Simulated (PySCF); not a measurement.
# FCI/STO-3G run of BH2Br− (SMILES [BH2-]Br)

What is the vertical doublet–quartet gap of BH2Br− at FCI/STO-3G? The job is set up through a Python script.

The calculation is run with PySCF 2.14.0.

## 1. Starting point

BH2Br−: 4 atoms, total charge -1, spin state doublet. SMILES: `[BH2-]Br`. The coordinates come from a GFN2-xTB relaxation.

Bond lengths: B1–Br2 2.076 Å, B1–H3 1.213 Å, B1–H4 1.213 Å. Angles: Br2–B1–H3 109.1°, Br2–B1–H4 109.1°, H3–B1–H4 115.9°.

## 2. The energy at FCI/STO-3G

run.py

```python
from pyscf import gto, mcscf

mol = gto.M(
    atom='''
B     -0.719173     0.281267     0.003307
Br     2.910292     1.097685     1.250129
H     -1.455524    -1.628358     1.034720
H     -0.735595     0.249406    -2.288156
''',
    charge=-1,
    max_memory=1860,
    basis='sto-3g',
    unit='bohr',
    spin=1,
    verbose=4,
)

mf = mol.ROHF()
mf.conv_tol = 1e-10
mf.kernel()
if not mf.converged:
    mf = mf.newton().run(mf.mo_coeff, mf.mo_occ)

cas = mcscf.CASCI(mf, mf.mo_coeff.shape[-1] - 10, (mol.nelec[0] - 10, mol.nelec[1] - 10))  # full CI above the frozen core
cas.fix_spin_(ss=0.75)
cas.kernel()
e_tot = cas.e_tot
print('Final energy', e_tot)
```

Launch:

```bash
$ OMP_NUM_THREADS=1 python run.py
```

Standard output:

```text
PySCF version 2.14.0

[INPUT] num. atoms = 4
[INPUT] num. electrons = 43
[INPUT] charge = -1
[INPUT] spin (= nelec alpha-beta = 2S) = 1
[INPUT] symmetry False subgroup None
[INPUT] Mole.unit = bohr
[INPUT] Symbol           X                Y                Z      unit          X                Y                Z       unit  Magmom
[INPUT]  1 B     -0.380569962309   0.148840086584   0.001749989037 AA   -0.719173000000   0.281267000000   0.003307000000 Bohr   0.0
[INPUT]  2 Br     1.540060203523   0.580869886769   0.661539777510 AA    2.910292000000   1.097685000000   1.250129000000 Bohr   0.0
[INPUT]  3 H     -0.770230130747  -0.861689944819   0.547550243683 AA   -1.455524000000  -1.628358000000   1.034720000000 Bohr   0.0
[INPUT]  4 H     -0.389260110467   0.131979971467  -1.210840010230 AA   -0.735595000000   0.249406000000  -2.288156000000 Bohr   0.0

nuclear repulsion = 62.8125574324488
number of shells = 13
number of NR pGTOs = 75
number of NR cGTOs = 25
basis = sto-3g
ecp = {}

******** <class 'pyscf.scf.rohf.ROHF'> ********
method = ROHF
initial guess = minao
damping factor = 0
level_shift factor = 0
DIIS = <class 'pyscf.scf.diis.CDIIS'>
diis_start_cycle = 1
diis_space = 8
diis_damp = 0
SCF conv_tol = 1e-10
SCF conv_tol_grad = None
SCF max_cycles = 50
direct_scf = True
direct_scf_tol = 1e-13
num. doubly occ = 21  num. singly occ = 1
Set gradient conv threshold to 1e-05
init E= -2566.14984275602
  HOMO = -0.03893636026978  LUMO = 0.17090406403654  gap/eV = 5.71005
cycle= 1 E= -2570.00908529519  delta_E= -3.86  |g|= 0.23  |ddm|= 1.58
  HOMO = 0.338574078910103  LUMO = 0.757623800520736  gap/eV = 11.40292
cycle= 2 E= -2570.05439346083  delta_E= -0.0453  |g|= 0.0531  |ddm|= 0.506
  HOMO = 0.34392240407868  LUMO = 0.761409218870902  gap/eV = 11.36039
cycle= 3 E= -2570.0570397458  delta_E= -0.00265  |g|= 0.00832  |ddm|= 0.139
  HOMO = 0.341800831493839  LUMO = 0.757828844340931  gap/eV = 11.32070
cycle= 4 E= -2570.05710580288  delta_E= -6.61e-05  |g|= 0.00202  |ddm|= 0.022
  HOMO = 0.344068380566803  LUMO = 0.758611085977686  gap/eV = 11.28028
cycle= 5 E= -2570.05711003717  delta_E= -4.23e-06  |g|= 0.000521  |ddm|= 0.00467
  HOMO = 0.343979876665528  LUMO = 0.758505755432053  gap/eV = 11.27982
cycle= 6 E= -2570.05711046414  delta_E= -4.27e-07  |g|= 0.000112  |ddm|= 0.0019
  HOMO = 0.343962552578041  LUMO = 0.758518878128842  gap/eV = 11.28065
cycle= 7 E= -2570.05711048847  delta_E= -2.43e-08  |g|= 1.29e-05  |ddm|= 0.000528
  HOMO = 0.343965418962623  LUMO = 0.758519820389942  gap/eV = 11.28060
cycle= 8 E= -2570.05711048882  delta_E= -3.49e-10  |g|= 1.76e-06  |ddm|= 7.02e-05
  HOMO = 0.343965427156245  LUMO = 0.758519481573471  gap/eV = 11.28059
cycle= 9 E= -2570.05711048882  delta_E=    0  |g|= 2.32e-07  |ddm|= 5.68e-06
  HOMO = 0.343965409093024  LUMO = 0.758519501767894  gap/eV = 11.28059
Extra cycle  E= -2570.05711048882  delta_E= -4.55e-12  |g|= 6.27e-08  |ddm|= 4.42e-07
converged SCF energy = -2570.05711048882

******** <class 'pyscf.mcscf.casci.CASCI'> ********
CAS (12e+11e, 15o), ncore = 10, nvir = 0
natorb = False
canonicalization = True
sorting_mo_energy = False
******** <class 'pyscf.fci.addons.SpinPenaltyFCISolver'> ********
max. cycles = 200
conv_tol = 1e-08
davidson only = True
linear dependence = 1e-12
level shift = 0.001
max iter space = 12
nroots = 1
pspace_size = 400
spin = None
Density matrix diagonal elements [1.99999428 1.99999918 1.99999911 1.99999997 1.99999997 1.99788837
 1.98199808 1.97893218 1.9827507  1.99765297 1.99690849 1.00061126
 0.02011223 0.02261822 0.02053499]
CASCI converged
CASCI E = -2570.10577992972  E(CI) = -176.230192341512  S^2 = 0.7500000
Final energy -2570.10577992972
```

Run time: 18 s. Hardware: 1 thread of Arm Neoverse V2, shared host; peak memory 0.23 GiB.

## 3. The quartet, same level

mol.xyz

```xyz
4

B     -0.380570     0.148840     0.001750
Br     1.540060     0.580870     0.661540
H     -0.770230    -0.861690     0.547550
H     -0.389260     0.131980    -1.210840
```

calc.py

```python
from pyscf import gto, mcscf

molecule = gto.M(
    atom='mol.xyz',
    basis='sto-3g',
    max_memory=1860,
    charge=-1,
    verbose=4,
    spin=3,
)

hf = molecule.ROHF()
hf.conv_tol = 1e-10
hf.kernel()
if not hf.converged:
    hf = hf.newton().run(hf.mo_coeff, hf.mo_occ)

cas = mcscf.CASCI(hf, hf.mo_coeff.shape[-1] - 10, (molecule.nelec[0] - 10, molecule.nelec[1] - 10))  # full CI above the frozen core
cas.fix_spin_(ss=3.75)
cas.kernel()
e_tot = cas.e_tot
print(f'total energy: {e_tot:.8f} hartree')
```

Launch:

```bash
$ OMP_NUM_THREADS=1 python calc.py
```

Standard output:

```text
PySCF version 2.14.0

[INPUT] num. atoms = 4
[INPUT] num. electrons = 43
[INPUT] charge = -1
[INPUT] spin (= nelec alpha-beta = 2S) = 3
[INPUT] symmetry False subgroup None
[INPUT] Mole.unit = angstrom
[INPUT] Symbol           X                Y                Z      unit          X                Y                Z       unit  Magmom
[INPUT]  1 B     -0.380570000000   0.148840000000   0.001750000000 AA   -0.719173071226   0.281266836380   0.003307020718 Bohr   0.0
[INPUT]  2 Br     1.540060000000   0.580870000000   0.661540000000 AA    2.910291615398   1.097685213976   1.250129420445 Bohr   0.0
[INPUT]  3 H     -0.770230000000  -0.861690000000   0.547550000000 AA   -1.455523752924  -1.628358104276   1.034719539506 Bohr   0.0
[INPUT]  4 H     -0.389260000000   0.131980000000  -1.210840000000 AA   -0.735594791248   0.249406053920  -2.288155980668 Bohr   0.0

nuclear repulsion = 62.8125593584501
number of shells = 13
number of NR pGTOs = 75
number of NR cGTOs = 25
basis = sto-3g
ecp = {}

******** <class 'pyscf.scf.rohf.ROHF'> ********
method = ROHF
initial guess = minao
damping factor = 0
level_shift factor = 0
DIIS = <class 'pyscf.scf.diis.CDIIS'>
diis_start_cycle = 1
diis_space = 8
diis_damp = 0
SCF conv_tol = 1e-10
SCF conv_tol_grad = None
SCF max_cycles = 50
direct_scf = True
direct_scf_tol = 1e-13
num. doubly occ = 20  num. singly occ = 3
Set gradient conv threshold to 1e-05
init E= -2566.1498429132
  HOMO = 0.170904076326023  LUMO = 0.51882464536518  gap/eV = 9.46740
cycle= 1 E= -2569.55031960058  delta_E= -3.4  |g|= 0.25  |ddm|= 2.28
  HOMO = 0.663516380505705  LUMO = 0.991656548516953  gap/eV = 8.92915
cycle= 2 E= -2569.63952134771  delta_E= -0.0892  |g|= 0.135  |ddm|= 1.21
  HOMO = 0.676529036331157  LUMO = 1.146994778128  gap/eV = 12.80202
cycle= 3 E= -2569.65629034916  delta_E= -0.0168  |g|= 0.0368  |ddm|= 0.287
  HOMO = 0.660245674929337  LUMO = 1.14793774325784  gap/eV = 13.27078
cycle= 4 E= -2569.65806597686  delta_E= -0.00178  |g|= 0.0134  |ddm|= 0.108
  HOMO = 0.668025406798416  LUMO = 1.16799378612415  gap/eV = 13.60483
cycle= 5 E= -2569.65837316132  delta_E= -0.000307  |g|= 0.00211  |ddm|= 0.0502
  HOMO = 0.669206177447321  LUMO = 1.17239234993728  gap/eV = 13.69239
cycle= 6 E= -2569.65838390099  delta_E= -1.07e-05  |g|= 0.000309  |ddm|= 0.011
  HOMO = 0.669246969913483  LUMO = 1.17264444251463  gap/eV = 13.69814
cycle= 7 E= -2569.65838408649  delta_E= -1.86e-07  |g|= 5.35e-05  |ddm|= 0.00126
  HOMO = 0.669267961369292  LUMO = 1.17272688754529  gap/eV = 13.69982
cycle= 8 E= -2569.65838409407  delta_E= -7.58e-09  |g|= 1.14e-05  |ddm|= 0.000325
  HOMO = 0.669269880622296  LUMO = 1.17273180021594  gap/eV = 13.69990
cycle= 9 E= -2569.65838409481  delta_E= -7.39e-10  |g|= 6.72e-06  |ddm|= 9.25e-05
  HOMO = 0.669269522153441  LUMO = 1.17272969813998  gap/eV = 13.69985
cycle= 10 E= -2569.65838409535  delta_E= -5.32e-10  |g|= 6.32e-06  |ddm|= 6.96e-05
  HOMO = 0.669269697105804  LUMO = 1.17273048441037  gap/eV = 13.69987
cycle= 11 E= -2569.65838409595  delta_E= -6.08e-10  |g|= 6.13e-06  |ddm|= 8.25e-05
  HOMO = 0.669268851760903  LUMO = 1.17272822073876  gap/eV = 13.69983
cycle= 12 E= -2569.65838410104  delta_E= -5.09e-09  |g|= 4.45e-06  |ddm|= 0.000823
  HOMO = 0.669269465471175  LUMO = 1.17272978166704  gap/eV = 13.69985
cycle= 13 E= -2569.65838410491  delta_E= -3.87e-09  |g|= 3.2e-06  |ddm|= 0.00102
  HOMO = 0.669269515936902  LUMO = 1.17273026192888  gap/eV = 13.69986
cycle= 14 E= -2569.65838410547  delta_E= -5.58e-10  |g|= 2.84e-06  |ddm|= 0.000192
  HOMO = 0.669269484457637  LUMO = 1.17272970917115  gap/eV = 13.69985
cycle= 15 E= -2569.65838410702  delta_E= -1.55e-09  |g|= 5.42e-07  |ddm|= 0.000921
  HOMO = 0.669269352894354  LUMO = 1.1727296672239  gap/eV = 13.69985
cycle= 16 E= -2569.65838410707  delta_E= -5.55e-11  |g|= 2.75e-08  |ddm|= 0.000197
  HOMO = 0.669269361277063  LUMO = 1.17272970964947  gap/eV = 13.69985
Extra cycle  E= -2569.65838410707  delta_E= 2.73e-12  |g|= 6.57e-09  |ddm|= 7.94e-08
converged SCF energy = -2569.65838410707

******** <class 'pyscf.mcscf.casci.CASCI'> ********
CAS (13e+10e, 15o), ncore = 10, nvir = 0
natorb = False
canonicalization = True
sorting_mo_energy = False
******** <class 'pyscf.fci.addons.SpinPenaltyFCISolver'> ********
max. cycles = 200
conv_tol = 1e-08
davidson only = True
linear dependence = 1e-12
level shift = 0.001
max iter space = 12
nroots = 1
pspace_size = 400
spin = None
Density matrix diagonal elements [1.99999944 1.99999944 1.99999977 1.99999882 1.99999965 1.99964118
 1.98589457 1.99827464 1.9858851  1.97010197 1.01280659 1.00009531
 1.00238871 0.02470902 0.02020579]
CASCI converged
CASCI E = -2569.69794110001  E(CI) = -175.818128983933  S^2 = 3.7500000
total energy: -2569.69794110 hartree
```

Wall time 11 s (1 thread of Arm Neoverse V2, shared host); peak memory 0.18 GiB.

## 4. Outcome

At FCI/STO-3G, 10 core orbitals frozen:

| quantity | value |
| --- | --- |
| doublet: total energy | -2570.10578 Eh |
| doublet: correlation energy (10 core orbitals frozen) | -48.7 mEh |
| quartet: total energy | -2569.69794 Eh |
| quartet: correlation energy (10 core orbitals frozen) | -39.6 mEh |
| vertical energy of the quartet above the doublet | 11.098 eV |

**Reading.** At this shape the quartet lies 11.10 eV (256 kcal/mol) above the doublet. For an anion a state so high probably lies above electron detachment. In a minimal basis such a difference can be off by several eV, whatever the method. Mulliken charges (doublet) of the mean-field density run from -0.48 on Br2 to -0.12 on B1; they depend strongly on the basis. The HOMO (doublet) lies at positive energy, 9.36 eV: the electron is unbound at this level or held by a compact basis; values depend on the basis. The HOMO (quartet) lies at positive energy, 18.21 eV: the electron is unbound at this level or held by a compact basis; values depend on the basis.
